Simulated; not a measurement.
**Exchange and kinetic functionals tested on atomic densities: Cf⁸³⁺, Ce⁴⁺, In⁺, Fe³⁺, H**

Aim: take each self-consistent density and evaluate many functionals on it, against the exact exchange and kinetic energies of the same orbitals. Every spin shell is full or empty, so the densities are truly spherical.

Program: a radial shooting solver on a logarithmic mesh, Libxc functionals. Level of theory: non-relativistic Kohn-Sham, PBE, spin-polarised, spherical densities, point nucleus; open shells are filled with parallel spins first. These are calculated values, not measurements, unless marked.

**1. Starting point**

* species: Cf⁸³⁺ ([Ne] 3s2 3p3), Ce⁴⁺ ([Xe]), In⁺ ([Kr] 4d10 5s2), Fe³⁺ ([Ar] 3d5), H (1s1)

In the logs a row gives level, spin channel, occupation and eigenvalue; Etot, Ekin, Encl (electron-nucleus), Eh (Hartree) and Exc are energies, all in hartree; err is the last residual, it the number of iterations.

**2. Cf⁸³⁺, [Ne] 3s2 3p3**

The run's settings:

```text
Z 98
configuration [Ne] 3s2 3p3
relativity non-relativistic
functional pbe,pbe
spin polarised
nucleus point
```

Started as:

```bash
$ python run_ks.py task.json out
```

The same process makes all the runs of this session.

The program printed:

```text
1s      1   1.0000       -4498.33152027
2s      1   1.0000       -1015.05206678
2p      1   3.0000        -996.28075089
3s      1   1.0000        -426.34795406
3p      1   3.0000        -419.09505323
1s      2   1.0000       -4497.79228486
2s      2   1.0000       -1014.64314349
2p      2   3.0000        -995.70974761
3s      2   1.0000        -424.61746791
3p      2   0.0000        -417.31948821
Etot -20544.148511738982
Ekin 20543.49083251046
Encl -42383.38210804944
Eh 1492.4966313055427
Exc -196.7538675055452
err 1.1776836222978174e-09
it 13
```

It took 0.17 s on 1 thread of Arm Neoverse N1, shared host; peak memory 0.24 GiB.

The top filled level is 3p up, -11404.2 eV. Exact exchange of these orbitals: -196.957 hartree.

Sizes of the orbitals, from the radial functions (bohr):

```csv
level,occupation,energy (eV),<r>,outermost maximum (interpolated),90 % within,nodes
2s up,1,-27621,0.06365,0.0550,0.0972,1
2s down,1,-27610,0.06362,0.0550,0.0971,1
2p up,3,-27110,0.05359,0.0425,0.0861,0
2p down,3,-27095,0.05359,0.0425,0.0861,0
3s up,1,-11601.5,0.1480,0.142,0.214,2
3s down,1,-11554.4,0.1482,0.142,0.214,2
3p up,3,-11404.2,0.1390,0.132,0.205,1
3p down,0,-11355.8,0.1391,0.132,0.205,1
```

The radial density on a logarithmic grid:

```csv
r (bohr),4πr²ρ (e/bohr)
0.000513,2.034
0.000712,3.770
0.000981,6.784
0.00136,12.13
0.00188,20.81
0.00260,34.77
0.00361,54.99
0.00498,79.98
0.00691,106.2
0.00959,123.5
0.0132,123.7
0.0183,113.0
0.0252,115.9
0.0350,143.5
0.0486,151.0
0.0670,100.2
0.0930,51.80
0.129,49.49
0.178,29.81
0.247,4.998
0.340,0.1738
```

**3. Ce⁴⁺, [Xe]**

The run's settings:

```text
Z 58
configuration [Xe]
relativity non-relativistic
functional pbe,pbe
spin polarised
nucleus point
```

The program printed:

```text
1s      1   1.0000       -1409.13577540
2s      1   1.0000        -220.51789279
2p      1   3.0000        -208.65018307
3s      1   1.0000         -48.79009872
3p      1   3.0000         -43.66247650
3d      1   5.0000         -34.11362752
4s      1   1.0000         -11.10608725
4p      1   3.0000          -9.18602573
4d      1   5.0000          -5.81513213
5s      1   1.0000          -2.75190833
5p      1   3.0000          -2.19016954
1s      2   1.0000       -1409.13577540
2s      2   1.0000        -220.51789279
2p      2   3.0000        -208.65018307
3s      2   1.0000         -48.79009872
3p      2   3.0000         -43.66247650
3d      2   5.0000         -34.11362752
4s      2   1.0000         -11.10608725
4p      2   3.0000          -9.18602573
4d      2   5.0000          -5.81513213
5s      2   1.0000          -2.75190833
5p      2   3.0000          -2.19016954
Etot -8566.366321309117
Ekin 8563.647684923144
Encl -20191.246618285553
Eh 3261.9968847645014
Exc -200.76427271120838
err 3.2759328982582723e-09
it 14
```

It took 0.32 s on 1 thread of Arm Neoverse N1, shared host; peak memory 0.24 GiB.

Highest occupied level: 5p at -59.598 eV. Exact exchange of these orbitals: -198.574 hartree.

**4. In⁺, [Kr] 4d10 5s2**

The run's settings:

```text
Z 49
configuration [Kr] 4d10 5s2
relativity non-relativistic
functional pbe,pbe
spin polarised
nucleus point
```

The program printed:

```text
1s      1   1.0000        -985.05237765
2s      1   1.0000        -144.48036946
2p      1   3.0000        -134.94625829
3s      1   1.0000         -27.53344109
3p      1   3.0000         -23.63119185
3d      1   5.0000         -16.40266755
4s      1   1.0000          -4.34441950
4p      1   3.0000          -3.07150509
4d      1   5.0000          -0.99854880
5s      1   1.0000          -0.52295491
1s      2   1.0000        -985.05237765
2s      2   1.0000        -144.48036946
2p      2   3.0000        -134.94625829
3s      2   1.0000         -27.53344109
3p      2   3.0000         -23.63119185
3d      2   5.0000         -16.40266755
4s      2   1.0000          -4.34441950
4p      2   3.0000          -3.07150509
4d      2   5.0000          -0.99854880
5s      2   1.0000          -0.52295491
Etot -5741.889905162484
Ekin 5739.594927369611
Encl -13647.620717154616
Eh 2321.624907055617
Exc -155.4890224330956
err 6.165360539671169e-09
it 14
```

It took 0.33 s on 1 thread of Arm Neoverse N1, shared host; peak memory 0.24 GiB.

Highest occupied level: 5s at -14.230 eV. Exact exchange of these orbitals: -153.542 hartree.

**5. Fe³⁺, [Ar] 3d5**

The run's settings:

```text
Z 26
configuration [Ar] 3d5
relativity non-relativistic
functional pbe,pbe
spin polarised
nucleus point
```

The program printed:

```text
1s      1   1.0000        -256.15175509
2s      1   1.0000         -31.04523921
2p      1   3.0000         -26.97139156
3s      1   1.0000          -4.81742673
3p      1   3.0000          -3.62121994
3d      1   5.0000          -1.67015822
1s      2   1.0000        -256.15241020
2s      2   1.0000         -30.94483254
2p      2   3.0000         -26.89660212
3s      2   1.0000          -4.59582650
3p      2   3.0000          -3.40319945
3d      2   0.0000          -1.46311878
Etot -1261.3828616754674
Ekin 1260.4698141963222
Encl -2970.291797884395
Eh 502.8627755996355
Exc -54.423653587030216
err 3.704351098136908e-09
it 14
```

It took 0.22 s on 1 thread of Arm Neoverse N1, shared host; peak memory 0.24 GiB.

3d up is the highest filled level (-45.447 eV). Exact exchange of these orbitals: -53.6410 hartree.

**6. H, 1s1**

The run's settings:

```text
Z 1
configuration 1s1
relativity non-relativistic
functional pbe,pbe
spin polarised
nucleus point
```

The program printed:

```text
1s      1   1.0000          -0.27909050
Etot -0.4999903688516324
Ekin 0.49481170886557857
Encl -0.9941630097854413
Eh 0.3068251315678281
Exc -0.3074641994995978
err 1.941882144447311e-09
it 13
```

Run time: 0.11 s. Hardware: 1 thread of Arm Neoverse N1, shared host; peak memory 0.24 GiB.

Highest occupied level: 1s up at -7.594 eV. Exact exchange of these orbitals: -0.306825 hartree.

**7. Summary of results**

```csv
error in magnitude (%),Cf⁸³⁺,Ce⁴⁺,In⁺,Fe³⁺,H
"exchange, LDA",-6.83,-4.60,-4.87,-6.53,-14.03
"exchange, revPBE",-0.09,-0.29,-0.26,-0.17,-0.18
"exchange, RPBE",+0.01,-0.25,-0.21,-0.07,+0.06
"exchange, PW91",-0.01,-0.01,+0.02,-0.02,-1.35
"exchange, PW86",+0.29,-0.26,-0.15,+0.25,+0.14
"exchange, WC",-1.24,-0.81,-0.85,-1.20,-3.67
"exchange, AM05",-6.01,-4.30,-4.54,-5.85,-10.80
"exchange, APBE",+0.55,+0.28,+0.34,+0.51,-0.08
"exchange, TPSS",+0.09,-0.34,-0.26,+0.08,+0.24
"kinetic, Thomas-Fermi",-6.61,-5.12,-5.32,-6.54,-8.99
"kinetic, TF + vW",+42.69,+34.50,+36.52,+45.63,+91.01
"kinetic, TF + vW/5",+3.25,+2.80,+3.05,+3.89,+11.01
"kinetic, LC94",-0.41,+0.01,+0.08,+0.00,+1.69
"kinetic, revAPBEK",-0.09,+0.22,+0.31,+0.37,+2.46
"kinetic, Pearson",-1.69,-0.93,-0.91,-1.30,-2.89
"kinetic, LKT",+23.27,+18.10,+19.34,+25.17,+61.68
"kinetic, PG1",+18.50,+14.17,+15.20,+20.07,+54.24
"kinetic, Ernzerhof",-0.65,-0.47,-0.39,-0.29,+5.74
```

In words: Negative means that the magnitude is too small. For exchange the mean absolute error is least for RPBE (0.12 %) and largest for LDA (7.37 %). Among the orbital-free kinetic functionals LC94 (0.44 %) does best and TF + vW (50.07 %) worst. The functionals are evaluated on one density each, not self-consistently.
